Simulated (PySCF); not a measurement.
# C₈H₁₂: runs on many settings, part 2 of 2

PySCF 2.14.0. Atoms count from 0. Earlier steps stand in the parts before.

### Step 4. Indirect couplings: PBE0/6-31G

Job settings and geometry (Å):

```
{"job": {"kind": "j", "xc": "PBE0", "basis": "6-31G", "scf": {"level_shift": 0.2}}, "charge": 0, "multiplicity": 1}
C      2.328400     0.967135    -2.129192
C      1.316655     0.536794    -1.375955
C      1.357737    -0.733223    -0.696550
C      0.470775    -1.338242     0.115934
C     -0.845561    -0.970860     0.605349
C     -1.488403    -1.835068     1.398952
C     -1.496143     0.347029     0.282039
C     -0.904978     1.473482     1.131649
H      3.223856     0.381961    -2.263182
H      2.299159     1.917138    -2.634687
H      0.445497     1.162006    -1.273204
H      2.276047    -1.280882    -0.884106
H      0.779145    -2.309419     0.489391
H     -1.061095    -2.782688     1.681076
H     -2.468211    -1.621840     1.791418
H     -2.565131     0.273252     0.494552
H     -1.390949     0.569955    -0.780140
H      0.171050     1.543605     0.993613
H     -1.354164     2.427965     0.865001
H     -1.098834     1.282578     2.185007
```

With the program's defaults for keys left out, this is: PBE0/6-31G indirect spin-spin coupling, non-relativistic, gas phase.

The program printed:

```text
final grid: 154128 points
cycle   1  E = -311.5305457522  dE =  9.540e-01  |g| = 2.734e-01  |ddm| = 3.987e+00
cycle   2  E = -311.5516564013  dE = -2.111e-02  |g| = 1.182e-01  |ddm| = 4.018e-01
cycle   3  E = -311.5554875033  dE = -3.831e-03  |g| = 2.343e-02  |ddm| = 1.355e-01
cycle   4  E = -311.5556225556  dE = -1.351e-04  |g| = 1.359e-02  |ddm| = 4.841e-02
cycle   5  E = -311.5556743095  dE = -5.175e-05  |g| = 2.731e-03  |ddm| = 1.471e-02
cycle   6  E = -311.5556774809  dE = -3.171e-06  |g| = 8.942e-04  |ddm| = 4.979e-03
cycle   7  E = -311.5556779779  dE = -4.970e-07  |g| = 2.719e-04  |ddm| = 1.614e-03
cycle   8  E = -311.5556780702  dE = -9.234e-08  |g| = 1.216e-04  |ddm| = 7.444e-04
cycle   9  E = -311.5556780911  dE = -2.085e-08  |g| = 7.637e-05  |ddm| = 3.395e-04
cycle  10  E = -311.5556780967  dE = -5.583e-09  |g| = 2.956e-05  |ddm| = 1.570e-04
cycle  11  E = -311.5556780978  dE = -1.100e-09  |g| = 1.348e-05  |ddm| = 7.186e-05
cycle  12  E = -311.5556780980  dE = -2.199e-10  |g| = 5.242e-06  |ddm| = 3.196e-05
level shift removed, Fock matrix diagonalised once more
converged SCF energy = -311.5556780980

Indirect spin-spin couplings (Hz)
  i      j    bonds     total        FC       PSO       DSO        SD
  0 C    1 C    1     88.089    95.990    -8.062     0.161         -
  0 C    2 C    2    -10.835   -10.891     0.089    -0.033         -
  0 C    3 C    3     17.620    17.015     0.682    -0.077         -
  0 C    4 C    4     -6.885    -6.847     0.005    -0.043         -
  0 C    5 C    5      7.454     7.506     0.002    -0.053         -
  0 C    6 C    5      0.919     0.932     0.018    -0.030         -
  0 C    7 C    6     -0.925    -0.917     0.014    -0.022         -
  0 C    8 H    1    165.800   164.883     0.215     0.702         -
  0 C    9 H    1    168.450   167.520     0.264     0.666         -
  0 C   10 H    2     -7.710    -5.885    -1.378    -0.446         -
  0 C   11 H    3      9.424     9.662    -0.267     0.030         -
  0 C   12 H    4     -5.244    -5.190     0.239    -0.293         -
  0 C   13 H    6     -3.579    -3.470     0.069    -0.178         -
  0 C   14 H    6     -3.709    -3.587     0.079    -0.201         -
  0 C   15 H    6     -0.426    -0.303     0.108    -0.230         -
  0 C   16 H    6     -1.032    -1.022     0.029    -0.039         -
  0 C   17 H    7      0.204     0.133     0.031     0.040         -
  0 C   18 H    7     -0.256    -0.197     0.040    -0.099         -
  1 C    2 C    1     72.489    74.818    -2.570     0.240         -
  1 C    3 C    2    -10.797   -10.830     0.054    -0.021         -
  1 C    4 C    3      7.205     7.231    -0.050     0.024         -
  1 C    5 C    4     -6.528    -6.498     0.019    -0.049         -
  1 C    7 C    5      1.508     1.506    -0.035     0.038         -
  1 C    8 H    2    -10.346    -8.325    -1.546    -0.475         -
  1 C    9 H    2     -9.053    -7.115    -1.451    -0.486         -
  1 C   10 H    1    158.454   157.186     0.192     1.076         -
  1 C   11 H    2     -3.638    -2.967    -0.494    -0.177         -
  1 C   12 H    3     14.029    14.359     0.079    -0.410         -
  1 C   13 H    5      2.889     3.019     0.058    -0.188         -
  1 C   14 H    5      2.989     3.121     0.065    -0.197         -
  1 C   15 H    5      0.289     0.408     0.066    -0.184         -
  1 C   16 H    5      1.335     1.173    -0.262     0.424         -
  1 C   17 H    6      0.449     0.164    -0.170     0.455         -
  2 C    3 C    1     98.331   105.734    -7.629     0.226         -
  2 C    4 C    2    -10.313   -10.289    -0.014    -0.010         -
  2 C    5 C    3     16.970    16.437     0.609    -0.076         -
  2 C    6 C    3      1.623     1.648    -0.039     0.013         -
  2 C    7 C    4     -2.011    -2.012    -0.004     0.005         -
  2 C    8 H    3     12.967    13.065    -0.148     0.050         -
  2 C    9 H    3     16.873    17.246     0.090    -0.463         -
  2 C   10 H    2     -1.139    -0.522    -0.419    -0.198         -
  2 C   11 H    1    161.030   159.670     0.327     1.033         -
  2 C   12 H    2    -10.219    -8.646    -1.313    -0.261         -
  2 C   13 H    4     -5.372    -5.373     0.213    -0.211         -
  2 C   14 H    4     -4.005    -3.889     0.215    -0.330         -
  2 C   15 H    4     -1.071    -0.862     0.090    -0.299         -
  2 C   16 H    4     -1.884    -1.847    -0.211     0.174         -
  2 C   17 H    5      0.418     0.273    -0.139     0.284         -
  2 C   18 H    5     -0.463    -0.337     0.047    -0.173         -
  3 C    4 C    1     73.601    75.869    -2.550     0.281         -
  3 C    5 C    2     -9.184    -9.262     0.090    -0.011         -
  3 C    6 C    2     -0.214    -0.125    -0.102     0.013         -
  3 C    7 C    3      2.357     2.345     0.009     0.004         -
  3 C    8 H    4     -5.918    -5.920     0.220    -0.218         -
  3 C    9 H    4     -4.797    -4.697     0.206    -0.306         -
  3 C   10 H    3      5.127     5.355    -0.237     0.009         -
  3 C   11 H    2     -9.745    -8.136    -1.335    -0.273         -
  3 C   12 H    1    159.885   158.539     0.280     1.066         -
  3 C   13 H    3     12.180    12.213    -0.135     0.102         -
  3 C   14 H    3     15.782    16.132     0.101    -0.452         -
  3 C   15 H    3      5.501     5.731     0.143    -0.373         -
  3 C   16 H    3      3.296     3.364    -0.161     0.093         -
  3 C   17 H    4     -0.192    -0.310    -0.121     0.238         -
  3 C   19 H    4     -0.311    -0.280     0.058    -0.089         -
  4 C    5 C    1     88.922    96.704    -7.995     0.213         -
  4 C    6 C    1     50.898    51.510    -0.881     0.269         -
  4 C    7 C    2     -6.386    -6.285    -0.143     0.042         -
  4 C    8 H    5      3.002     3.129     0.042    -0.170         -
  4 C    9 H    5      3.115     3.234     0.040    -0.159         -
  4 C   10 H    4     -1.760    -1.807    -0.162     0.208         -
  4 C   11 H    3     13.689    14.010     0.043    -0.365         -
  4 C   12 H    2     -3.388    -2.762    -0.569    -0.057         -
  4 C   13 H    2     -9.720    -7.741    -1.606    -0.372         -
  4 C   14 H    2     -9.097    -7.142    -1.600    -0.355         -
  4 C   15 H    2     -6.247    -5.982    -0.280     0.014         -
  4 C   16 H    2     -8.764    -8.742    -0.079     0.058         -
  4 C   17 H    3      3.152     3.054    -0.086     0.184         -
  4 C   18 H    3      8.220     8.442     0.124    -0.346         -
  4 C   19 H    3      2.080     1.959    -0.016     0.136         -
  5 C    6 C    2     -1.865    -1.633    -0.216    -0.016         -
  5 C    7 C    3      5.617     5.586     0.064    -0.034         -
  5 C    8 H    6     -3.603    -3.494     0.069    -0.178         -
  5 C    9 H    6     -3.716    -3.604     0.081    -0.193         -
  5 C   10 H    5      1.810     1.868     0.125    -0.184         -
  5 C   11 H    4     -4.997    -4.941     0.223    -0.279         -
  5 C   12 H    3      9.002     9.161    -0.273     0.114         -
  5 C   13 H    1    165.807   164.818     0.219     0.769         -
  5 C   14 H    1    167.434   166.415     0.247     0.773         -
  5 C   15 H    3      6.499     6.708    -0.315     0.106         -
  5 C   16 H    3      8.753     9.058     0.097    -0.402         -
  5 C   17 H    4     -0.658    -0.568     0.123    -0.213         -
  5 C   18 H    4      0.534     0.711     0.136    -0.312         -
  5 C   19 H    4     -0.498    -0.532    -0.036     0.070         -
  6 C    7 C    1     43.104    42.913    -0.006     0.196         -
  6 C    9 H    6     -0.320    -0.264     0.026    -0.082         -
  6 C   10 H    5      0.856     0.593    -0.224     0.487         -
  6 C   11 H    4     -0.994    -0.804     0.108    -0.298         -
  6 C   12 H    3      5.924     6.174     0.149    -0.400         -
  6 C   13 H    3      9.635     9.990     0.100    -0.455         -
  6 C   14 H    3      7.115     7.162    -0.130     0.083         -
  6 C   15 H    1    151.727   149.791     0.913     1.023         -
  6 C   16 H    1    150.009   148.023     0.922     1.064         -
  6 C   17 H    2     -5.416    -5.488     0.157    -0.085         -
  6 C   18 H    2     -4.341    -4.378     0.169    -0.132         -
  6 C   19 H    2     -5.008    -5.037     0.135    -0.106         -
  7 C    8 H    7      0.438     0.542     0.053    -0.158         -
  7 C    9 H    7      0.448     0.485     0.013    -0.051         -
  7 C   10 H    6      0.520     0.261    -0.121     0.380         -
  7 C   11 H    5      0.731     0.869     0.091    -0.228         -
  7 C   12 H    4     -1.122    -0.985     0.123    -0.259         -
  7 C   13 H    4     -2.816    -2.655     0.120    -0.280         -
  7 C   14 H    4     -2.613    -2.582     0.036    -0.067         -
  7 C   15 H    2     -5.697    -5.731     0.174    -0.139         -
  7 C   16 H    2     -6.102    -6.198     0.235    -0.140         -
  7 C   17 H    1    142.392   140.584     0.988     0.820         -
  7 C   18 H    1    138.964   137.077     1.143     0.744         -
  7 C   19 H    1    144.386   142.575     1.040     0.771         -
  8 H    9 H    2     -8.064    -6.153     1.453    -3.364         -
  8 H   10 H    3     16.312    18.888     0.540    -3.116         -
  8 H   11 H    4     -1.425    -2.346    -0.744     1.664         -
  8 H   12 H    5      2.149     2.531     0.242    -0.624         -
  8 H   13 H    7      1.321     1.650     0.179    -0.509         -
  8 H   14 H    7      1.252     1.720     0.270    -0.737         -
  8 H   15 H    7     -0.287     0.287     0.368    -0.941         -
  8 H   17 H    8     -0.303    -0.063     0.093    -0.332         -
  8 H   18 H    8     -0.370     0.094     0.258    -0.722         -
  8 H   19 H    8     -0.524    -0.047     0.285    -0.762         -
  9 H   10 H    3     12.472    13.155    -0.299    -0.385         -
  9 H   11 H    4     -3.420    -2.232     0.492    -1.680         -
  9 H   12 H    5      2.207     2.981     0.456    -1.230         -
  9 H   13 H    7      1.262     1.716     0.259    -0.713         -
  9 H   14 H    7      1.376     1.797     0.254    -0.675         -
  9 H   15 H    7     -0.190     0.221     0.275    -0.686         -
  9 H   16 H    7      0.532     0.528    -0.056     0.060         -
  9 H   19 H    8     -0.464    -0.055     0.252    -0.661         -
 10 H   11 H    3     11.448    13.362     0.860    -2.773         -
 10 H   12 H    4     -3.246    -2.158     0.538    -1.627         -
 10 H   13 H    6     -1.400    -0.881     0.333    -0.853         -
 10 H   14 H    6     -1.274    -0.907     0.291    -0.658         -
 10 H   15 H    6     -0.407    -0.169     0.269    -0.507         -
 10 H   16 H    6      1.475    -0.885    -1.633     3.992         -
 10 H   17 H    7      1.316    -0.259    -1.137     2.712         -
 10 H   18 H    7      0.505    -0.049    -0.397     0.951         -
 10 H   19 H    7     -0.329     0.048     0.282    -0.659         -
 11 H   12 H    3     15.565    15.745    -0.487     0.308         -
 11 H   13 H    5      2.017     2.354     0.228    -0.565         -
 11 H   14 H    5      1.974     2.750     0.476    -1.252         -
 11 H   15 H    5     -0.446     0.421     0.568    -1.435         -
 11 H   17 H    6     -0.424    -0.120     0.161    -0.465         -
 11 H   18 H    6     -0.528     0.138     0.441    -1.107         -
 11 H   19 H    6     -0.686    -0.094     0.367    -0.958         -
 12 H   13 H    4     -1.175    -2.320    -0.895     2.041         -
 12 H   14 H    4     -2.769    -1.634     0.484    -1.618         -
 12 H   15 H    4     -0.158     0.789     0.672    -1.619         -
 12 H   16 H    4     -1.877    -0.945     0.552    -1.484         -
 12 H   17 H    5     -0.308     0.135     0.237    -0.680         -
 12 H   18 H    5     -0.730     0.089     0.571    -1.391         -
 12 H   19 H    5     -0.333     0.122     0.313    -0.769         -
 13 H   14 H    2     -7.722    -5.939     1.362    -3.146         -
 13 H   15 H    4     -1.170    -0.052     0.457    -1.575         -
 13 H   16 H    4     -1.792    -0.696     0.599    -1.695         -
 13 H   17 H    5     -0.381     0.221     0.326    -0.929         -
 13 H   18 H    5     -0.856    -0.026     0.528    -1.358         -
 13 H   19 H    5     -0.158     0.296     0.198    -0.652         -
 14 H   16 H    4     -2.875    -2.054     0.457    -1.277         -
 14 H   17 H    5     -0.435     0.201     0.374    -1.010         -
 14 H   18 H    5     -0.763    -0.311     0.305    -0.757         -
 14 H   19 H    5      0.520     0.223    -0.310     0.607         -
 15 H   16 H    2    -19.057   -18.130     0.779    -1.705         -
 15 H   17 H    3     13.081    14.726     0.978    -2.623         -
 15 H   18 H    3      2.687     3.017     0.082    -0.411         -
 15 H   19 H    3      5.058     5.230     0.016    -0.188         -
 16 H   17 H    3      3.022     3.262     0.119    -0.359         -
 16 H   18 H    3      4.336     4.501     0.030    -0.195         -
 16 H   19 H    3     12.726    14.349     1.013    -2.636         -
 17 H   18 H    2    -19.185   -17.815     0.927    -2.296         -
 17 H   19 H    2    -19.781   -18.460     0.833    -2.154         -
 18 H   19 H    2    -19.368   -17.914     0.973    -2.426         -
```

It took 25 s on 1 thread of Arm Neoverse V1, shared host; peak memory 0.66 GiB.

It converged, yet the result is unsound: the state lies near a triplet instability (lowest triplet Hessian root 0.039 Eh), which can inflate the couplings, so they are set aside. Its HOMO lies at -5.91 eV, against -6.19 eV in step 3 (PBE0/pcSseg-1), a different level, so the two don't compare directly.

### Step 5. TDDFT and polarisability: mPW1PW91/6-31G

Job settings and geometry (Å):

```
{"job": {"kind": "uv", "xc": "mPW1PW91", "basis": "6-31G", "nstates": 3, "ntriplets": 2, "tda": true, "scf": {"max_cycle": 57}}, "charge": 0, "multiplicity": 1}
C      2.095560     0.870422    -1.916273
C      1.184990     0.483115    -1.238360
C      1.221963    -0.659901    -0.626895
C      0.423698    -1.204418     0.104341
C     -0.761005    -0.873774     0.544814
C     -1.339563    -1.651561     1.259057
C     -1.346529     0.312326     0.253835
C     -0.814480     1.326134     1.018484
H      2.901470     0.343765    -2.036864
H      2.069243     1.725424    -2.371218
H      0.400947     1.045805    -1.145884
H      2.048442    -1.152794    -0.795695
H      0.701230    -2.078477     0.440452
H     -0.954985    -2.504419     1.512968
H     -2.221390    -1.459656     1.612276
H     -2.308618     0.245927     0.445097
H     -1.251854     0.512960    -0.702126
H      0.153945     1.389244     0.894252
H     -1.218748     2.185168     0.778501
H     -0.988951     1.154320     1.966506
```

Level: TDA mPW1PW91/6-31G, vertical, gas phase, core orbitals frozen in the response.

The program printed:

```text
final grid: 154128 points
cycle   1  E = -311.4359821510  dE =  3.456e+00  |g| = 6.605e-01  |ddm| = 4.799e+00
cycle   2  E = -311.4625321244  dE = -2.655e-02  |g| = 5.836e-01  |ddm| = 1.567e+00
cycle   3  E = -311.5526044902  dE = -9.007e-02  |g| = 8.156e-02  |ddm| = 9.641e-01
cycle   4  E = -311.5542050711  dE = -1.601e-03  |g| = 2.463e-02  |ddm| = 1.620e-01
cycle   5  E = -311.5543522151  dE = -1.471e-04  |g| = 6.679e-03  |ddm| = 4.075e-02
cycle   6  E = -311.5543638317  dE = -1.162e-05  |g| = 9.388e-04  |ddm| = 1.242e-02
cycle   7  E = -311.5543640613  dE = -2.296e-07  |g| = 2.978e-04  |ddm| = 2.658e-03
cycle   8  E = -311.5543640839  dE = -2.268e-08  |g| = 8.107e-05  |ddm| = 4.688e-04
cycle   9  E = -311.5543640858  dE = -1.855e-09  |g| = 2.202e-05  |ddm| = 1.695e-04
cycle  10  E = -311.5543640859  dE = -1.284e-10  |g| = 9.350e-06  |ddm| = 4.994e-05
converged SCF energy = -311.5543640859

Static polarisability (au): isotropic 73.462, principal 35.378 60.326 124.682

Singlet excitations
state   eV       nm        f      main configurations
  1   6.3362    195.7   1.38970   H->L 0.93
  2   7.2453    171.1   0.02310   H-1->L 0.35, H-2->L 0.34, H->L+1 0.27
  3   7.2955    169.9   0.04628   H-2->L 0.61, H->L+1 0.19, H-1->L 0.16

Triplet excitations (Tamm-Dancoff, eV): 3.3718 5.4917
```

Wall time 21 s (1 thread of Arm Neoverse V1, shared host); peak memory 0.6 GiB.

All coordinates were scaled by 0.9, so these values belong to a distorted geometry and are kept out of the summary. Its HOMO lies at -6.07 eV, against -6.19 eV in step 3 (PBE0/pcSseg-1), a different level, so the two don't compare directly.

### Step 6. Nuclear shieldings: KT3/pcSseg-1

Job settings and geometry (Å):

```
{"job": {"kind": "nmr", "xc": "KT3", "basis": "pcSseg-1", "pop": false, "grid": 1}, "charge": 0, "multiplicity": 1}
C      2.328400     0.967135    -2.129192
C      1.316655     0.536794    -1.375955
C      1.357737    -0.733223    -0.696550
C      0.470775    -1.338242     0.115934
C     -0.845561    -0.970860     0.605349
C     -1.488403    -1.835068     1.398952
C     -1.496143     0.347029     0.282039
C     -0.904978     1.473482     1.131649
H      3.223856     0.381961    -2.263182
H      2.299159     1.917138    -2.634687
H      0.445497     1.162006    -1.273204
H      2.276047    -1.280882    -0.884106
H      0.779145    -2.309419     0.489391
H     -1.061095    -2.782688     1.681076
H     -2.468211    -1.621840     1.791418
H     -2.565131     0.273252     0.494552
H     -1.390949     0.569955    -0.780140
H      0.171050     1.543605     0.993613
H     -1.354164     2.427965     0.865001
H     -1.098834     1.282578     2.185007
```

Level: GIAO KT3/pcSseg-1 NMR shielding, non-relativistic, gas phase.

The program printed:

```text
final grid: 71104 points
cycle   1  E = -317.0158236424  dE =  6.792e-01  |g| = 5.956e-01  |ddm| = 4.170e+00
cycle   2  E = -316.9447938456  dE =  7.103e-02  |g| = 7.798e-01  |ddm| = 1.500e+00
cycle   3  E = -317.1194040162  dE = -1.746e-01  |g| = 1.105e-01  |ddm| = 9.657e-01
cycle   4  E = -317.1217918737  dE = -2.388e-03  |g| = 5.698e-02  |ddm| = 1.569e-01
cycle   5  E = -317.1226373824  dE = -8.455e-04  |g| = 1.664e-02  |ddm| = 6.405e-02
cycle   6  E = -317.1227127509  dE = -7.537e-05  |g| = 4.935e-03  |ddm| = 2.330e-02
cycle   7  E = -317.1227173071  dE = -4.556e-06  |g| = 2.656e-03  |ddm| = 6.853e-03
cycle   8  E = -317.1227195581  dE = -2.251e-06  |g| = 7.020e-04  |ddm| = 3.502e-03
cycle   9  E = -317.1227197066  dE = -1.485e-07  |g| = 2.216e-04  |ddm| = 1.009e-03
cycle  10  E = -317.1227197179  dE = -1.134e-08  |g| = 7.803e-05  |ddm| = 2.709e-04
cycle  11  E = -317.1227197190  dE = -1.108e-09  |g| = 4.587e-05  |ddm| = 1.048e-04
cycle  12  E = -317.1227197196  dE = -5.746e-10  |g| = 5.242e-06  |ddm| = 4.566e-05
converged SCF energy = -317.1227197196

GIAO shielding tensors (ppm)
atom      isotropic    diamagn.    paramagn.     s11        s22        s33       span
  0 C       69.865     250.654    -180.789    -23.289     77.436    155.448    178.736
  1 C       54.987     257.081    -202.094    -48.270     51.160    162.071    210.341
  2 C       59.754     254.156    -194.402    -22.714     67.086    134.890    157.604
  3 C       58.806     252.080    -193.273    -24.661     65.859    135.222    159.883
  4 C       38.324     258.071    -219.747    -60.563     22.357    153.179    213.742
  5 C       68.588     250.374    -181.786    -15.133     84.825    136.073    151.206
  6 C      150.566     249.407     -98.841    138.402    146.429    166.869     28.467
  7 C      166.123     248.672     -82.549    151.531    163.555    183.283     31.752
  8 H       26.513      30.608      -4.095     23.725     26.012     29.803      6.078
  9 H       26.507      29.652      -3.145     24.081     25.478     29.963      5.882
 10 H       24.792      36.070     -11.278     21.608     22.077     30.691      9.084
 11 H       25.915      32.554      -6.638     23.335     25.164     29.248      5.913
 12 H       25.964      33.296      -7.332     22.990     25.352     29.549      6.559
 13 H       26.719      31.737      -5.018     24.215     25.628     30.313      6.098
 14 H       26.679      31.064      -4.384     23.785     25.550     30.703      6.918
 15 H       29.473      31.645      -2.172     25.692     28.493     34.234      8.542
 16 H       28.969      33.272      -4.303     26.325     28.002     32.579      6.254
 17 H       30.279      32.846      -2.567     26.047     30.455     34.334      8.287
 18 H       30.567      29.945       0.622     27.012     27.402     37.287     10.275
 19 H       30.808      30.765       0.043     27.108     29.199     36.118      9.011
```

It took 35 s on 1 thread of Arm Neoverse V1, shared host; peak memory 0.74 GiB.

This run: δ C4 146.4, C1 129.7, C3 125.9, C2 125.0, H10 6.97, H11 5.84 ppm.

### Step 7. Run by run: NMR shifts

Shifts (ppm) of some atoms, chosen among heavy atoms and hydrogens apart, with basis size and wall time:

| run | C4 | C1 | C3 | C5 | C0 | H12 | H8 | functions | time |
| --- | --- | --- | --- | --- | --- | --- | --- | --- | --- |
| PBE0/pcSseg-1 | 158.4 | 141.4 | 137.2 | 128.5 | 127.7 | 6.09 | 5.55 | 196 | 48 s |
| KT3/pcSseg-1 | 146.4 | 129.7 | 125.9 | 116.1 | 114.9 | 5.80 | 5.25 | 196 | 35 s |

### Step 8. Results

This closing draws on all 2 parts.

| quantity | value |
| --- | --- |
| ¹³C shifts against TMS (PBE0/pcSseg-1) | 158.4, 141.4, 137.2, 135.7, 128.5, 127.7, 33.1, 17.9 ppm |
| ¹H shifts against TMS (PBE0/pcSseg-1, means over atoms taken as alike) | 7.22, 6.14, 6.09, 5.55, 5.55, 5.34, 5.27, 2.52, 1.21 ppm |
| surface potential, least and greatest | -0.72 V and 0.77 V |
| range of the shift of C0 | 114.9 to 127.7 ppm |
| property runs in this session | 5, of which 0 failed and 3 gave unsound results |

**Reading.** Single values in the summary come from the first run of each kind that ended normally (PBE0/pcSseg-1), which need not be the best level. At PBE0/pcSseg-1, counted by nearest atom on the grid, the HOMO lies on 4 C atoms about 17 % each; C4 8 %, the LUMO on 4 C atoms about 16 % each; C1, C4 about 8 % each. Across the 2 runs the shift of C0 moves most, between 114.9 (KT3/pcSseg-1) and 127.7 ppm (PBE0/pcSseg-1).
